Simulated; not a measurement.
# CH₈OSiSn, SMILES [SiH3]C[O][SnH3]: vertical energies of changing the electron count

Computed with the DFT code, driven from Python.

Typed at the interpreter:
```pycon
>>> import dft as az
>>> BASIS = "def2-SVPD"
>>> XC = "pbe"
>>> VDW = "d4"
>>> def total_energy(molecule, charge=0, unpaired=0):
...     calc = molecule.calculation().basis(gaussian=BASIS).functional(XC, dispersion=VDW)
...     if charge:
...         calc = calc.charge(charge)
...     if unpaired:
...         calc = calc.spin("collinear", total=unpaired)
...     return calc.run().report["free_energy_ev"]
...
>>> geometry_ang = [
...     ("Si", (-1.7698, 0.8095, 0.9648)),
...     ("C", (-0.5397, 0.0133, -0.113)),
...     ("O", (0.6878, 0.167, 0.4755)),
...     ("Sn", (2.125, -0.733, -0.6861)),
...     ("H", (-3.1405, 0.6975, 0.3144)),
...     ("H", (-1.8279, 0.2502, 2.2849)),
...     ("H", (-1.4658, 2.2851, 1.0813)),
...     ("H", (-0.5146, 0.5159, -1.1201)),
...     ("H", (-0.804, -1.0417, -0.1522)),
...     ("H", (3.6494, -0.5892, 0.0431)),
...     ("H", (1.6245, -2.4375, -0.808)),
...     ("H", (2.0526, 0.0077, -2.2506)),
... ]
>>> molecule = az.Crystal.molecule()
>>> for symbol, xyz in geometry_ang:
...     molecule = molecule.atom(symbol, xyz)
...
>>> # delta-SCF style differences, no relaxation
>>> parent = total_energy(molecule, 0, 0)

>>> cation = total_energy(molecule, 1, 1)
>>> print(f"E(N)   = {parent:.5f} eV")
E(N)   = -16909.39085 eV
>>> print(f"E(N-1) = {cation:.5f} eV  (1 unpaired)")
E(N-1) = -16900.13230 eV  (1 unpaired)
>>> print(f"vertical ionisation energy {cation - parent:.3f} eV")
vertical ionisation energy 9.259 eV
>>> anion = total_energy(molecule, -1, 1)
>>> print(f"E(N+1) = {anion:.5f} eV  (1 unpaired)")
E(N+1) = -16909.10746 eV  (1 unpaired)
>>> print(f"vertical electron affinity {parent - anion:.3f} eV" + ("" if anion < parent else " (unbound in this basis)"))
vertical electron affinity -0.283 eV (unbound in this basis)
>>> print(f"fundamental gap IP - EA = {cation + anion - 2 * parent:.3f} eV")
fundamental gap IP - EA = 9.542 eV
```

At this unrelaxed geometry removing an electron costs 9.26 eV and an added one is unbound in this basis (by 0.28 eV).

Reading the output:
- These settings explore the input space; basis and method may be short of convergence.
- The geometry is a force-field or estimated start, not a minimum of this method, and the basis set is short of its limit. All parts are taken at fixed geometry, without zero-point energy. At an unrelaxed start these energies can be a whole eV from those at the minimum, and a small affinity can change sign.
- def2 sets replace the cores of elements past krypton by effective core potentials.
- A negative electron affinity means that the anion is unbound here; its size hangs on the basis and tends to about zero as the basis grows, and so does its part in any gap built on it.
- The whole script took 70 s on 1 thread of Arm Neoverse V2, on a shared host, peak memory 0.55 GiB.

(Lines on the test bed's own set-up are left out of the output.)
